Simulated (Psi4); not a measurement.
**Be3O3 ((BeO)3 ring) at M06-2X/cc-pVDZ (sweep point 3)**

Aim: the vertical ionisation energy of Be3O3 ((BeO)3 ring) at M06-2X/cc-pVDZ (sweep point 3), from 2 runs. The job is set up through a Python script.

Program for the calculation: Psi4 1.11.

6 further runs of the same task are left out: 1 that didn't finish, 5 set aside as unsound or not needed.

## Step 1: Starting point

Be3O3 has 6 atoms, charge 0, and is taken as a singlet. The shape comes from GFN2-xTB, which is rough for such elements, and wasn't checked as a minimum.

Bond lengths: Be1–O2 1.427 Å, O2–Be3 1.427 Å, Be3–O4 1.427 Å, O4–Be5 1.427 Å, Be1–O6 1.427 Å, Be5–O6 1.427 Å. Angles: Be1–O2–Be3 105.8°, O2–Be1–O6 134.2°, O2–Be3–O4 134.2°, Be3–O4–Be5 105.7°, O4–Be5–O6 134.3°, Be1–O6–Be5 105.7°.

## Step 2: A single-point energy at M06-2X/cc-pVDZ (sweep point 3)

Input file be3o3.py:

```python
import psi4

psi4.set_memory(1600000000)
psi4.set_num_threads(1)
psi4.core.set_output_file('be3o3.out', False)

geom = psi4.geometry("""
Be    -2.45962973    -0.30674034     0.15080014
O     -1.20267840    -2.42181631    -0.95368808
Be     1.41908983    -1.79081786    -0.97606244
O      2.84182684     0.35541969    -0.17529100
Be     1.04044541     2.09549840     0.82545127
O     -1.63903506     2.06845642     1.12877121
units au
symmetry c1
""")

psi4.set_options({
    'basis': 'cc-pVDZ',
    'puream': True,
    'scf_type': 'pk',
    'dft_radial_points': 35,
    'dft_spherical_points': 110,
})

energy_value, wavefunction = psi4.energy('m06-2x', return_wfn=True)
print(f'total energy {energy_value:.8f} hartree = {energy_value * 27.211386:.5f} eV')
```

On the command line:

```bash
$ python be3o3.py
```

be3o3.out:

```text
[...]
  Running in c1 symmetry.
[...]
  Nuclear repulsion =  138.932662949014713
[...]
  Multiplicity = 1
[...]
  Nalpha       = 18
  Nbeta        = 18
[...]
    Number of basis functions: 84
[...]
   @RKS iter   1:  -269.59985173860491   -9.23004e-01   1.41254e-02 DIIS/ADIIS
[...]
   @RKS iter   8:  -270.16095921897733   -1.49990e-07   4.33746e-07 DIIS
[...]
    Orbital Energies [Eh]
    ---------------------
    Doubly Occupied:
       1A    -19.582679     2A    -19.581926     3A    -19.581723
       4A     -4.237043     5A     -4.236792     6A     -4.236760
       7A     -1.051750     8A     -1.035561     9A     -1.035458
      10A     -0.478035    11A     -0.472919    12A     -0.468832
      13A     -0.468480    14A     -0.428763    15A     -0.378851
      16A     -0.378644    17A     -0.367111    18A     -0.366939
[...]
  @RKS Final Energy:  -270.16095921897733
   => Energetics <=
    Nuclear Repulsion Energy =            138.9326629490147127
    One-Electron Energy =                -647.5873814697703210
    Two-Electron Energy =                 255.1962808400319602
    DFT Exchange-Correlation Energy =     -16.7025215382536629
    Empirical Dispersion Energy =           0.0000000000000000
    VV10 Nonlocal Energy =                  0.0000000000000000
    Total Energy =                       -270.1609592189773252
[...]
 Multipole Moments:
 ------------------------------------------------------------------------------------
     Multipole            Electronic (a.u.)      Nuclear  (a.u.)        Total (a.u.)
 ------------------------------------------------------------------------------------
 L = 1.  Multiply by 2.5417464519 to convert [e a0] to [Debye]
 Dipole X            :          0.0000562            0.0000675            0.0001236
 Dipole Y            :         -0.0062735            0.0013373           -0.0049362
 Dipole Z            :         -0.0005048           -0.0001288           -0.0006336
 Magnitude           :                                                    0.0049782
[...]
```

Standard output:

```text
total energy -270.16095922 hartree = -7351.45414 eV
```

Run time: 11 s. Hardware: 1 thread of Intel Xeon Platinum 8259CL at 2.50GHz (Skylake/Cascade Lake), shared host; peak memory 0.46 GiB.

## Step 3: The doublet cation

Input file calc.py:

```python
import psi4

psi4.set_memory(1600000000)
psi4.set_num_threads(1)
psi4.set_output_file('psi4.out', False)

mol = psi4.geometry("""
1 2
Be    -2.45962973    -0.30674034     0.15080014
O     -1.20267840    -2.42181631    -0.95368808
Be     1.41908983    -1.79081786    -0.97606244
O      2.84182684     0.35541969    -0.17529100
Be     1.04044541     2.09549840     0.82545127
O     -1.63903506     2.06845642     1.12877121
units au
symmetry c1
""")

options = {'basis': 'cc-pVDZ', 'reference': 'uks', 'puream': True, 'scf_type': 'pk', 'dft_radial_points': 35, 'dft_spherical_points': 110, 'maxiter': 150}
psi4.set_options(options)

result = psi4.energy("M06-2X")
print(f'total energy {result:.8f} hartree = {result * 27.211386:.5f} eV')
```

On the command line:

```bash
$ python calc.py
```

psi4.out:

```text
[...]
  Running in c1 symmetry.
[...]
  Nuclear repulsion =  138.932662949014713
[...]
  Multiplicity = 2
[...]
  Nalpha       = 18
  Nbeta        = 17
[...]
    Number of basis functions: 84
[...]
   @UKS iter   1:  -269.41985067588922   -7.43003e-01   1.08150e-02 DIIS/ADIIS
[...]
   @UKS iter  20:  -269.75159807233490   -5.72343e-08   4.28192e-07 DIIS
[...]
   @S^2 Observed:                7.755259531E-01
[...]
    Orbital Energies [Eh]
    ---------------------
    Alpha Occupied:
       1A    -19.910149     2A    -19.906372     3A    -19.794365
       4A     -4.527051     5A     -4.492885     6A     -4.490866
       7A     -1.377802     8A     -1.366894     9A     -1.253605
      10A     -0.788127    11A     -0.777201    12A     -0.762322
      13A     -0.746927    14A     -0.712486    15A     -0.692457
      16A     -0.681645    17A     -0.605736    18A     -0.591769
    Alpha Virtual:
      19A     -0.231417    20A     -0.187688    21A     -0.174603
      22A     -0.140964    23A     -0.110527    24A     -0.102544
      25A     -0.077291    26A     -0.041254    27A     -0.021692
[...]
  @UKS Final Energy:  -269.75159807233490
   => Energetics <=
    Nuclear Repulsion Energy =            138.9326629490147127
    One-Electron Energy =                -637.7583972178800877
    Two-Electron Energy =                 245.5994699536292956
    DFT Exchange-Correlation Energy =     -16.5253337570987959
    Empirical Dispersion Energy =           0.0000000000000000
    VV10 Nonlocal Energy =                  0.0000000000000000
    Total Energy =                       -269.7515980723349003
[...]
 Multipole Moments:
 ------------------------------------------------------------------------------------
     Multipole            Electronic (a.u.)      Nuclear  (a.u.)        Total (a.u.)
 ------------------------------------------------------------------------------------
 L = 1.  Multiply by 2.5417464519 to convert [e a0] to [Debye]
 Dipole X            :         -0.8199026            0.0000675           -0.8198351
 Dipole Y            :         -0.0756926            0.0013373           -0.0743553
 Dipole Z            :          0.0650611           -0.0001288            0.0649323
 Magnitude           :                                                    0.8257569
[...]
```

The script printed:

```text
total energy -269.75159807 hartree = -7340.31486 eV
```

It took 13 s on 1 thread of Intel Xeon Platinum 8259CL at 2.50GHz (Skylake/Cascade Lake), shared host; peak memory 0.46 GiB.

## Step 4: Results

Level: M06-2X/cc-pVDZ (sweep point 3).

| quantity | value |
| --- | --- |
| singlet Be3O3: total energy | -270.16096 Eh |
| singlet Be3O3: dipole moment | 0.01 D |
| singlet Be3O3: HOMO energy | -9.98 eV |
| singlet Be3O3: LUMO energy | -0.66 eV |
| singlet Be3O3: HOMO–LUMO gap | 9.32 eV |
| doublet cation: total energy | -269.75160 Eh |
| doublet cation: HOMO energy (highest over α and β) | -15.68 eV |
| doublet cation: LUMO energy (lowest over α and β) | -12.47 eV |
| doublet cation: ⟨S²⟩ | 0.776 |
| vertical ionisation energy (to the doublet cation) | 11.139 eV |

The vertical ionisation energy comes to 11.14 eV (257 kcal/mol). The negative HOMO energy of the first species, 9.98 eV, lies 1.15 eV below that difference.
